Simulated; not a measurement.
# Al2Cl: a trial structure relaxed

Where does Al2Cl go from the start given, anti-cadmium chloride type (R-3m, No. 166)?


Computed with an electronic-structure code (DFT PBE, scalar-relativistic, plane waves, PAW, unless a step's input says otherwise).

## Step 1: The structure to begin with

Symmetry: R-3m, No. 166, trigonal system. The conventional cell has a = 3.538 Å, b = 3.538 Å, c = 16.027 Å, α = 90.00°, β = 90.00°, γ = 120.00°. Around Al (site symmetry 3m) lie 3 Cl at 2.44 Å. Cl (site symmetry -3m) is surrounded by 6 Al at 2.44 Å.

Coordinates:

```
CELL_PARAMETERS angstrom
1.76879 1.02121 5.34219
-1.76879 1.02121 5.34219
0.00000 -2.04242 5.34219
ATOMIC_POSITIONS crystal
Al 0.75000 0.75000 0.75000
Al 0.25000 0.25000 0.25000
Cl 0.00000 0.00000 0.00000
```

This is candidate A: anti-cadmium chloride type (R-3m, No. 166).

## Step 2: A first look at the start (candidate A)

Contents of input.yaml:

```yaml
crystal:
  lattice:
    - [1.7687856452, 1.0212088684, 5.3421851265]
    - [-1.7687856452, 1.0212088684, 5.3421851265]
    - [0.0, -2.0424177367, 5.3421851265]
  atoms:
    - { symbol: Al, position: [0.75, 0.75, 0.75] }
    - { symbol: Al, position: [0.25, 0.25, 0.25] }
    - { symbol: Cl, position: [0.0, 0.0, 0.0] }
basis:
  ecutwfc: 420
kpoints:
  mp_grid: { grid: [6, 6, 6] }
hamiltonian:
  xc: pbe
scf:
  occupations: { method: gaussian, width: 0.1 }
  lower_state_search: "off"
output:
  forces: true
  stress: true
  eigenvalues: true
```

On the command line:

```
dft run input.yaml --threads 1 --pin off --max-ram 2560MiB --backend cpu --events-out ev --progress --plain --runs-dir out
```

What it wrote (excerpt; [...] marks lines left out):

```text
[...]
SCF converged after 6 iterations
Free energy (F): -2152.030872 eV
[...]
E sigma→0 (E₀):  -2152.024823 eV
Entropy (-TS):   -0.012099 eV (-4.033 meV/atom)
Fermi energy:    7.423187 eV
[...]
--- Forces (eV/Å), atoms counted from 1 ---
  atom   1  Al     0.00000000     0.00000000     3.20095657
  atom   2  Al    -0.00000000    -0.00000000    -3.20095657
  atom   3  Cl    -0.00000000     0.00000000     0.00000000
[...]
--- Stress (GPa, compression-positive) ---
       15.606985       0.000000       0.000000
        0.000000      15.606985      -0.000000
        0.000000      -0.000000      11.902731
  P = ⅓ Tr σ = 14.3722 GPa (143.722 kbar)
--- Band table (eV; the first three rows and the last of 32) ---
  k-point 0: bands = ["-12.6158", "-1.8420", "0.5548", "0.5548", "1.2517", "6.4111", "8.5322", "9.7877", "9.7877", "13.1463", "13.1463"]
[...]
```

It took 1.6 s on 1 thread of Intel Xeon Platinum 8259CL at 2.50GHz (Skylake/Cascade Lake), shared host; peak memory 0.36 GiB.

From the probe: pressure 14.4 GPa, largest force 3.20 eV/Å, gap on this mesh none (metal). Stress or forces are large, so a loose relaxation on a coarse mesh comes first.

## Step 3: A loose first relaxation (candidate A)

input.yaml, as its differences from that of step 2:

```diff
@@ -22 +22,6 @@
   eigenvalues: true
+relax:
+  adjacent_minimum: "off"
+  f_tol: 0.04
+  max_steps: 70
+  cell: { stress_tol: 0.4 }
```

On the command line:

```
dft run input.yaml --threads 1 --pin off --max-ram 2560MiB --backend cpu --events-out ev --progress --plain --runs-dir out
```

What it wrote:

```text
Warning: RAYON_NUM_THREADS=1 ignored (pool sized by the plan → 1); use --threads N
basis.fft_grid_basis auto: the FFT boxes are laid along the combinations [[1, 0, -1], [0, 1, -1], [0, 0, 1]] of the cell's own vectors, 3.538, 3.538 and 5.719 Å long. The dense box has 24×24×40 points. Along the cell's own vectors, as sized, it would have 40×40×40, 2.78 times as many. Of the 12 symmetry operations that the crystal satisfies within crystal.symmetry.tolerance (time reversal apart; of a slab, those that keep its plane) the dense box along the cell's own vectors carries 12, and the one as laid loses 8 of those. basis.fft_grid_basis: typed keeps the cell's own vectors: state it where this run's energies or levels are differenced outside the engine with another run's, or held beside a run that keeps those vectors.
Engine: dft, x86_64-unknown-linux-gnu
Pseudopotentials: kind: paw
Pseudopotential: Al, paw, valence charge 3, recommended cutoff 420 eV (normal), Al.paw
Pseudopotential: Cl, paw, valence charge 7, recommended cutoff 420 eV (normal), Cl.paw
Functional definition: PBE
  parameter kappa = 0.804
  parameter beta = 0.06672455060314922
  exchange = pbe_x(kappa = kappa, mu = beta*pi^2/3)
  correlation = pbe_c(beta = beta)
Crystal: 3 atoms, lattice volume = 57.898 Å³
Basis set: ecut = 420 eV, 1121 PW (Γ), FFT grids on a1−a3, a2−a3, a3, exchange–correlation on 48×48×80 points (8 copies of the dense FFT grid, shifted against one another)
Bands: 11, of which v1, the nominal top of the filled ones, is band 7 counted from 1 (6 counted from 0)
Symmetry: 12 space group operations
Space group: R-3m (ITA 166), of the structure as read, at distance tolerance 3.9e-5 Å
k-points: 32 of 216
Non-local potential: Al, projectors of the file, l = 0: 2, l = 1: 2, l = 2: 1
Non-local potential: Cl, projectors of the file, l = 0: 2, l = 1: 2, l = 2: 2
PAW form: soft (Blöchl's): semilocal exchange-correlation on the pseudo side does not see the compensation charge
PAW one-centre angular grid: Al, 110 points (default); XC on 64 Gauss nodes
PAW one-centre angular grid: Cl, 110 points (default); XC on 64 Gauss nodes
Initial density: superposition of atomic densities (neutral atoms: chi_scale 0, normalization atom), corrected by the library's trained network
Initial wavefunctions: pseudopotential atomic-orbital guess
Functional: x = pbe(κ = 0.804, μ = 0.2195149727645171), c = pbe(β = 0.06672455060314922)
SCF iter   1: F=—  HF=-2152.032326 eV  |F-HF|=—  |Δ(HF+E_count)|=         —  Δρ=4.00e-3  dr2=1.11e-2  ethr=1.77e-3  ⟨swp⟩=5.8  Hψ=2450  notcnv=0
preconditioner: auto → none  [metal: Δε(μ)=0.033 eV  Ē_g=8.378 eV  σ=0.100 eV  W_gap=0.18  n_scr=8 (ndim 8)  ℏωp=16.2 eV  f_vac=0.000  D(μ)=2.43/eV (n_scr^D=22)  sad-step TF]
SCF iter   2: F=—  HF=-2152.030882 eV  |F-HF|=—  |Δ(HF+E_count)|=   1.44e-3  Δρ=1.86e-3  dr2=2.69e-3  ethr=8.53e-5  ⟨swp⟩=1.6  Hψ=654  notcnv=0
SCF iter   3: F=—  HF=-2152.030924 eV  |F-HF|=—  |Δ(HF+E_count)|=   4.20e-5  Δρ=4.78e-4  dr2=1.81e-4  ethr=2.07e-5  ⟨swp⟩=1.5  Hψ=387  notcnv=0
SCF iter   4: F=—  HF=-2152.030902 eV  |F-HF|=—  |Δ(HF+E_count)|=   2.18e-5  Δρ=7.97e-5  dr2=1.08e-5  ethr=1.39e-6  ⟨swp⟩=2.2  Hψ=520  notcnv=0
SCF iter   5: F=—  HF=-2152.030875 eV  |F-HF|=—  |Δ(HF+E_count)|=   2.68e-5  Δρ=6.32e-5  dr2=1.20e-5  ethr=8.33e-8  ⟨swp⟩=2.3  Hψ=508  notcnv=0
SCF iter   6: F=-2152.030872 eV  HF=-2152.030872 eV  |F-HF|=4.85e-8  |Δ(HF+E_count)|=   2.65e-6  Δρ=7.02e-6  dr2=6.99e-8  ethr=7.69e-10  ⟨swp⟩=5.7  Hψ=1780  notcnv=0
SCF 1 converged in 6 iterations: F = -2152.030872 eV  dr2 = 6.99e-8
relax step   1: F+E_penalty+E_count = -2152.03087243 eV  Δ(F+E_penalty+E_count) = +0.000e0 eV  max|allowed force component| = 3.201e0 eV/Å  Δτ_max = 0.0000 Å  P = +14.372 GPa  Ω = 57.898 Å³  (6 SCF iters, dr2 threshold 1.00e-7 eV, accepted)
Crystal: 3 atoms, lattice volume = 58.848 Å³
Basis set: ecut = 420 eV, 1145 PW (Γ), FFT grids on a1−a3, a2−a3, a3, exchange–correlation on 48×48×80 points (8 copies of the dense FFT grid, shifted against one another)
Initial density: handed on by an earlier stage of this run
Initial wavefunctions: those handed on with the density
iter 1 solved again at ethr=1.39e-3 eV; its pass at ethr=3.10e-3 eV (dr2=1.81e-1 eV) is discarded
SCF iter   1: F=—  HF=-2153.292103 eV  |F-HF|=—  |Δ(HF+E_count)|=         —  Δρ=8.14e-3  dr2=1.82e-1  ethr=1.39e-3  ⟨swp⟩=1.0  Hψ=2757  notcnv=0
preconditioner: auto → none  [metal: Δε(μ)=0.095 eV  Ē_g=8.117 eV  σ=0.100 eV  W_gap=0.49  n_scr=8 (ndim 8)  ℏωp=16.1 eV  f_vac=0.000  D(μ)=1.59/eV (n_scr^D=14)]
SCF iter   2: F=—  HF=-2153.261159 eV  |F-HF|=—  |Δ(HF+E_count)|=   3.09e-2  Δρ=5.57e-3  dr2=6.40e-2  ethr=1.39e-3  ⟨swp⟩=2.5  Hψ=611  notcnv=0
SCF iter   3: F=—  HF=-2153.245861 eV  |F-HF|=—  |Δ(HF+E_count)|=   1.53e-2  Δρ=1.93e-3  dr2=2.58e-3  ethr=4.93e-4  ⟨swp⟩=1.6  Hψ=638  notcnv=0  defer=11
SCF iter   4: F=—  HF=-2153.245947 eV  |F-HF|=—  |Δ(HF+E_count)|=   8.63e-5  Δρ=7.52e-4  dr2=2.87e-4  ethr=1.98e-5  ⟨swp⟩=1.8  Hψ=442  notcnv=0  defer=11
SCF iter   5: F=—  HF=-2153.246028 eV  |F-HF|=—  |Δ(HF+E_count)|=   8.06e-5  Δρ=6.40e-5  dr2=1.93e-6  ethr=2.21e-6  ⟨swp⟩=1.8  Hψ=453  notcnv=0  defer=11
SCF iter   6: F=-2153.246029 eV  HF=-2153.246029 eV  |F-HF|=1.80e-8  |Δ(HF+E_count)|=   1.35e-6  Δρ=9.70e-6  dr2=3.69e-8  ethr=2.31e-9  ⟨swp⟩=7.2  Hψ=1988  notcnv=0
SCF 2 converged in 6 iterations: F = -2153.246029 eV  dr2 = 3.69e-8
relax step   2: F+E_penalty+E_count = -2153.24602889 eV  Δ(F+E_penalty+E_count) = -1.215e0 eV  max|allowed force component| = 2.543e0 eV/Å  Δτ_max = 0.1945 Å  P = +8.924 GPa  Ω = 58.848 Å³  energy of the carried Pulay correction = -1.547e-4 eV  (6 SCF iters, dr2 threshold 3.00e-7 eV, accepted)
Crystal: 3 atoms, lattice volume = 60.189 Å³
Basis set: ecut = 420 eV, 1177 PW (Γ), FFT grids on a1−a3, a2−a3, a3, exchange–correlation on 48×48×80 points (8 copies of the dense FFT grid, shifted against one another)
iter 1 solved again at ethr=2.82e-4 eV; its pass at ethr=3.10e-3 eV (dr2=3.67e-2 eV) is discarded
SCF iter   1: F=—  HF=-2154.063498 eV  |F-HF|=—  |Δ(HF+E_count)|=         —  Δρ=6.14e-3  dr2=3.72e-2  ethr=2.82e-4  ⟨swp⟩=1.0  Hψ=2773  notcnv=0
preconditioner: auto → none  [metal: Δε(μ)=0.035 eV  Ē_g=7.924 eV  σ=0.100 eV  W_gap=0.19  n_scr=8 (ndim 8)  ℏωp=15.9 eV  f_vac=0.000  D(μ)=2.12/eV (n_scr^D=16)]
SCF iter   2: F=—  HF=-2154.054653 eV  |F-HF|=—  |Δ(HF+E_count)|=   8.85e-3  Δρ=2.26e-3  dr2=3.95e-3  ethr=2.82e-4  ⟨swp⟩=2.5  Hψ=513  notcnv=0
SCF iter   3: F=—  HF=-2154.054303 eV  |F-HF|=—  |Δ(HF+E_count)|=   3.50e-4  Δρ=1.40e-3  dr2=1.54e-3  ethr=3.04e-5  ⟨swp⟩=2.4  Hψ=460  notcnv=0
SCF iter   4: F=—  HF=-2154.054112 eV  |F-HF|=—  |Δ(HF+E_count)|=   1.91e-4  Δρ=4.42e-4  dr2=1.85e-4  ethr=1.18e-5  ⟨swp⟩=2.6  Hψ=526  notcnv=0
SCF iter   5: F=—  HF=-2154.054114 eV  |F-HF|=—  |Δ(HF+E_count)|=   2.40e-6  Δρ=8.33e-5  dr2=2.80e-6  ethr=1.42e-6  ⟨swp⟩=2.4  Hψ=474  notcnv=0
SCF iter   6: F=-2154.054116 eV  HF=-2154.054116 eV  |F-HF|=5.76e-9  |Δ(HF+E_count)|=   1.44e-6  Δρ=5.78e-6  dr2=1.34e-8  ethr=2.31e-9  ⟨swp⟩=5.8  Hψ=1851  notcnv=0
SCF 3 converged in 6 iterations: F = -2154.054116 eV  dr2 = 1.34e-8
relax step   3: F+E_penalty+E_count = -2154.05411563 eV  Δ(F+E_penalty+E_count) = -8.081e-1 eV  max|allowed force component| = 8.982e-1 eV/Å  Δτ_max = 0.1998 Å  P = +4.495 GPa  Ω = 60.189 Å³  energy of the carried Pulay correction = -3.686e-4 eV  (6 SCF iters, dr2 threshold 3.00e-7 eV, accepted)
[... from here on, the SCF cycles and remarks between the steps are left out ...]
relax step   4: F+E_penalty+E_count = -2154.28536728 eV  Δ(F+E_penalty+E_count) = -2.313e-1 eV  max|allowed force component| = 5.779e-2 eV/Å  Δτ_max = 0.1043 Å  P = +1.652 GPa  Ω = 62.123 Å³  energy of the carried Pulay correction = -6.690e-4 eV  (6 SCF iters, dr2 threshold 3.00e-7 eV, accepted)
relax step   5: F+E_penalty+E_count = -2154.33743130 eV  Δ(F+E_penalty+E_count) = -5.206e-2 eV  max|allowed force component| = 2.558e-1 eV/Å  Δτ_max = 0.0133 Å  P = -0.272 GPa  Ω = 64.276 Å³  energy of the carried Pulay correction = -9.921e-4 eV  (8 SCF iters, dr2 threshold 3.00e-7 eV, accepted)
relax step   6: F+E_penalty+E_count = -2154.40857795 eV  Δ(F+E_penalty+E_count) = -7.115e-2 eV  max|allowed force component| = 3.846e-1 eV/Å  Δτ_max = 0.0247 Å  P = -1.839 GPa  Ω = 65.659 Å³  energy of the carried Pulay correction = -1.194e-3 eV  (6 SCF iters, dr2 threshold 3.00e-7 eV, accepted)
relax step   7: F+E_penalty+E_count = -2154.53322802 eV  Δ(F+E_penalty+E_count) = -1.247e-1 eV  max|allowed force component| = 4.954e-1 eV/Å  Δτ_max = 0.0216 Å  P = -3.362 GPa  Ω = 65.459 Å³  energy of the carried Pulay correction = -1.165e-3 eV  (6 SCF iters, dr2 threshold 3.00e-7 eV, accepted)
relax step   8: F+E_penalty+E_count = -2154.68090355 eV  Δ(F+E_penalty+E_count) = -1.477e-1 eV  max|allowed force component| = 3.799e-1 eV/Å  Δτ_max = 0.0178 Å  P = -4.251 GPa  Ω = 63.717 Å³  energy of the carried Pulay correction = -9.092e-4 eV  (6 SCF iters, dr2 threshold 3.00e-7 eV, accepted)
relax step   9: F+E_penalty+E_count = -2154.83161999 eV  Δ(F+E_penalty+E_count) = -1.507e-1 eV  max|allowed force component| = 4.105e-1 eV/Å  Δτ_max = 0.0183 Å  P = -1.993 GPa  Ω = 57.722 Å³  energy of the carried Pulay correction = +2.884e-5 eV  (6 SCF iters, dr2 threshold 3.00e-7 eV, accepted)
relax step  10: F+E_penalty+E_count = -2154.86561823 eV  Δ(F+E_penalty+E_count) = -3.400e-2 eV  max|allowed force component| = 1.745e-2 eV/Å  Δτ_max = 0.0355 Å  P = +0.387 GPa  Ω = 54.871 Å³  energy of the carried Pulay correction = +5.099e-4 eV  (6 SCF iters, dr2 threshold 3.00e-7 eV, accepted)
relax step  11: F+E_penalty+E_count = -2154.86717752 eV  Δ(F+E_penalty+E_count) = -1.559e-3 eV  max|allowed force component| = 2.326e-3 eV/Å  Δτ_max = 0.0004 Å  P = +0.025 GPa  Ω = 55.319 Å³  energy of the carried Pulay correction = +4.328e-4 eV  (6 SCF iters, dr2 threshold 3.00e-7 eV, accepted)
relax step  12: F+E_penalty+E_count = -2154.87924683 eV  Δ(F+E_penalty+E_count) = -1.207e-2 eV  max|allowed force component| = 1.107e-3 eV/Å  Δτ_max = 0.0000 Å  P = +0.179 GPa  Ω = 55.319 Å³  stress off target by 5.19e-1 GPa  SCF on the basis re-selected at this cell (its energy is not comparable with the rows above)  (6 SCF iters)
relax step  13: F+E_penalty+E_count = -2154.87950865 eV  Δ(F+E_penalty+E_count) = -2.618e-4 eV  max|allowed force component| = 5.069e-3 eV/Å  Δτ_max = 0.0002 Å  P = +0.080 GPa  Ω = 55.408 Å³  energy of the carried Pulay correction = -1.295e-5 eV  (6 SCF iters, dr2 threshold 3.00e-7 eV, accepted)
iter 1 solved again at ethr=3.69e-7 eV; its pass at ethr=3.10e-3 eV (dr2=4.80e-5 eV) is discarded
SCF iter   1: F=—  HF=-2154.879525 eV  |F-HF|=—  |Δ(HF+E_count)|=         —  Δρ=7.00e-6  dr2=1.49e-9  ethr=3.69e-7  ⟨swp⟩=2.2  Hψ=3235  notcnv=0
eigensolver tolerance schedule: the retry pair's looser diagonalisation over-reported the residual by 32262.13 of it (diagonalisation noise at an unbounded share of the residual, at the tolerance the schedule requests for it); recorded, not acted on — ethr = c·dr2/N_el stays at c = 1.0e-1
preconditioner: auto → none  [insulator: Δε(μ)=0.237 eV  Ē_g=9.842 eV  σ=0.100 eV  W_gap=0.60  n_scr=4 (ndim 8)  ℏωp=18.0 eV  f_vac=0.000  D(μ)=0.88/eV (n_scr^D=2)  ε∞_Penn≈4.3]
SCF iter   2: F=—  HF=-2154.879522 eV  |F-HF|=—  |Δ(HF+E_count)|=   2.53e-6  Δρ=3.53e-6  dr2=5.84e-10  ethr=1.14e-11  ⟨swp⟩=3.4  Hψ=740  notcnv=0
iter 3 did not close the SCF: its close was put off for the readings that it lacked (scf_convergence_deferred on its scf_iter line)
SCF iter   3: F=-2154.879522 eV  HF=-2154.879522 eV  |F-HF|=1.27e-8  |Δ(HF+E_count)|=   1.99e-8  Δρ=2.18e-6  dr2=1.17e-10  ethr=4.50e-12  ⟨swp⟩=1.7  Hψ=424  notcnv=0
iter 4 did not close the SCF: its close was put off for the readings that it lacked (scf_convergence_deferred on its scf_iter line)
SCF iter   4: F=-2154.879522 eV  HF=-2154.879522 eV  |F-HF|=1.23e-10  |Δ(HF+E_count)|=   1.26e-8  Δρ=2.27e-7  dr2=7.46e-12  ethr=1.00e-12  ⟨swp⟩=2.2  Hψ=560  notcnv=0
iter 5 did not close the SCF: its close was put off for the readings that it lacked (scf_convergence_deferred on its scf_iter line)
SCF iter   5: F=-2154.879522 eV  HF=-2154.879522 eV  |F-HF|=4.55e-13  |Δ(HF+E_count)|=  1.27e-10  Δρ=3.94e-8  dr2=7.40e-13  ethr=1.00e-12  ⟨swp⟩=1.0  Hψ=352  notcnv=0
iter 6 did not close the SCF: its close was put off for the readings that it lacked (scf_convergence_deferred on its scf_iter line)
SCF iter   6: F=-2154.879522 eV  HF=-2154.879522 eV  |F-HF|=4.55e-13  |Δ(HF+E_count)|=  4.55e-13  Δρ=1.35e-8  dr2=8.89e-14  ethr=1.00e-12  ⟨swp⟩=1.0  Hψ=352  notcnv=0
SCF iter   7: F=-2154.879522 eV  HF=-2154.879522 eV  |F-HF|=4.55e-13  |Δ(HF+E_count)|=    0.00e0  Δρ=5.70e-9  dr2=1.60e-14  ethr=1.00e-12  ⟨swp⟩=1.1  Hψ=861  notcnv=0
SCF 14 converged in 7 iterations: F = -2154.879522 eV  dr2 = 1.60e-14
relax step  14: F+E_penalty+E_count = -2154.87952206 eV  Δ(F+E_penalty+E_count) = -1.341e-5 eV  max|allowed force component| = 5.038e-3 eV/Å  Δτ_max = 0.0000 Å  P = +0.080 GPa  Ω = 55.408 Å³  stress off target by 1.51e-1 GPa  SCF on the basis re-selected at this cell (its energy is not comparable with the rows above)  (7 SCF iters)
basis re-selected at this cell: Δ(F+E_penalty+E_count) = -1.341e-5 eV, ΔP = +0.000 GPa vs the last step (what re-selecting the basis moved, of the pressure what is left beyond the Pulay correction that the steps carried, after the strain that the cell walked since its last selection, with what the two solves' SCF thresholds leave and, on support functions, any second-order correction that the steps lacked; it is no measure of the basis error at this ecutwfc). This SCF's stress stands 1.51e-1 GPa from its target on what of the cell is left free (relax.cell.stress_tol is 4.00e-1 GPa) and its largest allowed force component is 5.04e-3 eV/Å (relax.f_tol is 4.00e-2 eV/Å): within both
SCF converged after 7 iterations
Free energy (F): -2154.879522 eV
Harris-Foulkes:  -2154.879522 eV  (|F-HF|=4.55e-13)
Internal energy: -2154.875145 eV  (E = F + TS)
E sigma→0 (E₀):  -2154.877334 eV
Entropy (-TS):   -0.004377 eV (-1.459 meV/atom)
Fermi energy:    6.953627 eV
--- Per-component energies (eV) ---
  E_band       = 12.752659
  E_kinetic    = 203.638157
  E_local      = -292.548662  (includes V_loc(G=0)·N_el)
  E_nonlocal   = 49.580465
  E_hartree    = 116.892998
  E_xc         = -185.277190
  E_vxc        = -178.292207  (∫ρ·V_xc dr)
  E_paw        = -1593.109670  (= ΣΔE_a)
  E_vpaw       = -3.411177  (= ΣTr[D̂ρ^β])
  E_aug_tail   = 0.000088  (compensation charges beyond the density's cutoff)
  E_ewald      = -454.051330
  E_smearing   = -0.004377  (= −TS)
  E_closure    = -0.000000  (closes the sum)
  Σ components = -2154.879522   (vs F -2154.879522, Δ=0.00e0)
--- Forces (eV/Å), atoms counted from 1 ---
  atom   1  Al     0.00000000    -0.00000000    -0.00503764
  atom   2  Al    -0.00000000     0.00000000     0.00503764
  atom   3  Cl    -0.00000000     0.00000000    -0.00000000
  max |Σ_I F_I| component: 1.16e-17 eV/Å
--- Stress (GPa, compression-positive) ---
        0.044777      -0.000000      -0.000000
       -0.000000       0.044777       0.000000
       -0.000000       0.000000       0.151167
  P = ⅓ Tr σ = 0.0802 GPa (0.802 kbar)
--- Band table (eV; the first three rows and the last of 32) ---
  k-point 0: bands = ["-10.1952", "-1.5922", "-1.3226", "5.2083", "5.2083", "5.6650", "7.2814", "14.0396", "15.2533", "15.4566", "15.4566"]
  k-point 1: bands = ["-9.8986", "-1.2094", "-0.6822", "3.5871", "4.8810", "5.8084", "8.1721", "11.3866", "13.8038", "13.9821", "14.2731"]
  k-point 2: bands = ["-9.1988", "0.0274", "0.5563", "1.6937", "4.3164", "5.9697", "7.1734", "9.2532", "10.5405", "12.3254", "12.5515"]
  k-point 31: bands = ["-10.1878", "-2.6331", "1.4224", "2.0886", "5.2079", "5.2079", "10.6469", "12.4683", "15.9337", "15.9337", "16.0122"]
--- Relaxed structure (12 steps of the walk, 12 accepted, 2 SCFs on fresh bases) ---
  F+E_penalty+E_count = -2154.87952206 eV   max|allowed force component| = 5.038e-3 eV/Å   (the final SCF, on the basis selected at the relaxed cell)
  cell:  # Å, volume = 55.4075 Å³
    - [1.5460498307805255, 0.8926122860025886, 6.691620513493446]
    - [-1.5460498307805255, 0.8926122860025886, 6.691620513493446]
    - [1.127078738107251e-33, -1.785224571942548, 6.6916205135018]
  atoms:
    - { symbol: Al, position: [0.7745436390271708, 0.7745436390271708, 0.7745436390271709] }
    - { symbol: Al, position: [0.22545636097282906, 0.22545636097282906, 0.22545636097282903] }
    - { symbol: Cl, position: [3.608018972006405e-19, 3.6080189720063203e-19, 3.6080189721461905e-19] }
```

Wall time 28 s (1 thread of Intel Xeon Platinum 8259CL at 2.50GHz (Skylake/Cascade Lake), shared host); peak memory 0.39 GiB.

Step by step:

```
step  energy from step 1 (eV/cell)  largest force component (eV/Å)  pressure (GPa)  volume (Å³)
   1                        0.0000                          3.2010           14.37        57.90
   2                       -1.2152                          2.5433            8.92        58.85
   3                       -2.0232                          0.8982            4.49        60.19
   4                       -2.2545                          0.0578            1.65        62.12
   5                       -2.3066                          0.2558           -0.27        64.28
   6                       -2.3777                          0.3846           -1.84        65.66
   7                       -2.5024                          0.4954           -3.36        65.46
   8                       -2.6500                          0.3800           -4.25        63.72
   9                       -2.8007                          0.4105           -1.99        57.72
  10                       -2.8347                          0.0175            0.39        54.87
  11                       -2.8363                          0.0023            0.02        55.32
  12                       -2.8484                          0.0011            0.18        55.32
  13                       -2.8486                          0.0051            0.08        55.41
  14                       -2.8487                          0.0050            0.08        55.41
```

Step 1 is the start. Steps 12, 14 each repeat the geometry before them on a plane-wave basis chosen anew, so the energy can jump there without any move.

Lengths and angles in the start's conventional setting:

|  | before | after | change |
| --- | --- | --- | --- |
| a (Å) | 3.538 | 3.092 | -12.6 % |
| b (Å) | 3.538 | 3.092 | -12.6 % |
| c (Å) | 16.027 | 20.075 | +25.3 % |
| volume (Å³/atom) | 19.30 | 18.47 | -4.3 % |
| shortest distance (Å) | 2.440 | 2.807 | +15.0 % |
| space group (0.01 Å) | R-3m | R-3m | same |

The run keeps the 12 symmetry operations of the start, so it could not have lowered the symmetry.

[end of part 1 of 3]
